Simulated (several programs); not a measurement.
# Many methods on one cell: In4P3N (ordering on zincblende)

In4P3N as one 8-atom ordering (Pmm2) on the zincblende lattice, relaxed with r2SCAN in the unnamed code, was computed with several methods. It is orthorhombic, Pmm2 (No. 25); conventional cell a = 4.010 Å, b = 8.092 Å, c = 5.627 Å, 22.83 Å³ an atom. Around N lie 4 In at 2.20–2.29 Å; around In lie 2 N at 2.29 Å and 2 P at 2.55 Å; around P lie 4 In at 2.51–2.55 Å; around In lie 1 N at 2.20 Å and 3 P at 2.53–2.59 Å; around P lie 4 In at 2.53–2.59 Å; around In lie 4 P at 2.51–2.53 Å. Computed, not measured; no magnetism was allowed, and whether the structure is a known phase isn't checked.

```xyz
8
Lattice="4.0102 0.0000 0.0000 0.0000 8.0922 0.0000 0.0000 0.0000 5.6273" Properties=species:S:1:pos:R:3 pbc="T T T"
N     0.0000    0.0000    0.0163
In    2.0051    0.0000    4.5427
P     2.0051    6.2121    2.8241
In    0.0000    6.2984    1.2851
P     0.0000    4.0461    0.0084
In    2.0051    4.0461    4.0962
P     2.0051    1.8802    2.8241
In    0.0000    1.7938    1.2851
```

Gaps and times are for a single point on this cell; volume and bulk modulus come from each method's own relaxation or energy curve at fixed shape, which is too stiff where a cell has free coordinates or axes. Times are rough, from shared hosts (Arm Neoverse V2; Intel Xeon Platinum 8488C). A double dagger marks a value from a curve with shape and coordinates held. PM7 (MOPAC): levels, charges or heat of formation failed a check of plausibility, so no values are given. PM6 (MOPAC), PM7 (MOPAC), GFN2-xTB (tblite) treat a cluster of cells at its zone centre, which samples few k points: where these miss a band edge, the gap comes out too large for that reason alone. Gaps from k meshes are read at a limited set of points (mesh, symmetry points, PBE's band edges), so each method's own least gap may be somewhat smaller. xTB and the PM methods were fitted mostly to molecules, and can miss a solid's gap by electronvolts. Minimal bases can be far off for gaps. Times of the plane-wave rungs are withheld (a dash), since they come from other jobs, hosts and meshes; the meshes of hybrids and Hartree-Fock don't converge their gaps to the digits shown. d marks a direct gap, i an indirect one (no mark: not told apart), a dash a value that wasn't computed or didn't pass its checks.

| method | kind | gap (eV) | own volume (Å³/atom) | bulk modulus (GPa) | atoms computed | processor time |
| --- | --- | --- | --- | --- | --- | --- |
| PM7 (MOPAC) | semi-empirical | – | – | – | cluster | – |
| PM6 (MOPAC) | semi-empirical | 7.66 | – | – | cluster | – |
| light PBE (260 eV, its own mesh) | light plane-wave | overlap 0.02 | – | – | 8 | 4.6 s |
| GFN2-xTB (tblite) | tight binding | 0.03 | – | – | cluster | – |
| PBE/SZV (CP2K) | small basis | 0 | 24.65‡ | 67‡ | 8 | – |
| PBE | semilocal | overlap 0.04 | 23.48 | 70‡ | 8 | – |
| PBE/DZVP (CP2K) | small basis | overlap 0.03 | 23.69‡ | 69‡ | 8 | – |
| r2SCAN | semilocal | overlap 0.02 | 22.83 | 80‡ | 8 | – |
| PBE+SOC | semilocal | overlap 0.03 | – | – | 8 | – |
| HSE06 | hybrid | 0.11 i | – | – | 8 | – |

Against HSE06 (0.11 eV) and with closed or daggered gaps left aside, the nearest gap at the points sampled is that of GFN2-xTB (tblite) (-0.08 eV) and the farthest that of PM6 (MOPAC) (+7.55 eV). HSE06 is only a yardstick of convenience, and nearness to it can be luck.

Volumes against r2SCAN's: PBE +2.9 %.

Runs without a result: GFN1-xTB (tblite) (single point).

With PBE and r2SCAN the bands overlap or touch, or nearly. Semilocal functionals can close a real gap, so this doesn't show a metal; small gaps of other methods may in turn close between the points read or with spin-orbit coupling, and the solid may be a semimetal.

Only the rows marked +SOC include spin-orbit coupling.
